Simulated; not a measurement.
This script for the DFT code, driven from Python starts 2 runs on BrGeHS, SMILES [SH][Ge][Br]. What input does the engine get in each?

`run_cas.py`:
```python
import dft as az


def main() -> None:
    geometry_ang = [
        ("S", (-0.2443, 1.0507, -0.9892)),
        ("Ge", (-0.9296, -0.8101, -0.0474)),
        ("Br", (0.9055, -1.8903, 0.8156)),
        ("H", (0.3239, 1.5895, 0.2007)),
    ]
    molecule = az.Crystal.molecule()
    for symbol, xyz in geometry_ang:
        molecule = molecule.atom(symbol, xyz)

    calc = (
        molecule.calculation()
        .basis(gaussian="def2-SVP")
        .correlation(active_electrons=4, active_orbitals=4)
    )
    for method in [None, "sc_nevpt2"]:
        report = (calc if method is None else calc.correlation(method)).run(threads=1).report
        space = report["configurations"]
        state = space["states"][0]
        print(method or "casscf", f"total {report['free_energy_ev'] / 27.211386246:.6f} Ha, active-space state {state['energy']['hartree']:.6f} Ha, mean field {report['reference_energy_ev'] / 27.211386246:.6f} Ha")
        print("  determinants", state["n_determinants"], " natural occupations", [round(n, 3) for n in space["natural_occupations"]])


if __name__ == "__main__":
    main()
```

Run 1:
```yaml
crystal:
  periodic: [false, false, false]
  atoms:
    - { symbol: S, position_ang: [-0.2443, 1.0507, -0.9892] }
    - { symbol: Ge, position_ang: [-0.9296, -0.8101, -0.0474] }
    - { symbol: Br, position_ang: [0.9055, -1.8903, 0.8156] }
    - { symbol: H, position_ang: [0.3239, 1.5895, 0.2007] }
basis:
  gaussian:
    orbitals: def2-SVP
correlation:
  active_space:
    window:
      electrons: 4
      orbitals: 4
```

Run 2, against run 1:
```diff
+  method: sc_nevpt2
```

```console
$ python run_cas.py
casscf total -5045.277303 Ha, active-space state -5045.277303 Ha, mean field -5045.242695 Ha
  determinants 36  natural occupations [1.97, 1.936, 0.064, 0.029]
sc_nevpt2 total -5045.808904 Ha, active-space state -5045.277003 Ha, mean field -5045.242695 Ha
  determinants 36  natural occupations [1.97, 1.936, 0.064, 0.029]
```

What to keep in mind:
- Total energies depend on the basis set; only differences at equal settings carry meaning.
- The geometry is a force-field or estimated start, not a minimum of this method, and the basis set is short of its limit. The active space starts as a window about the frontier orbitals and is then optimised, not chosen by chemistry.
- Timing: 45 s on 1 thread of Arm Neoverse V2, on a shared host, peak memory 0.35 GiB.
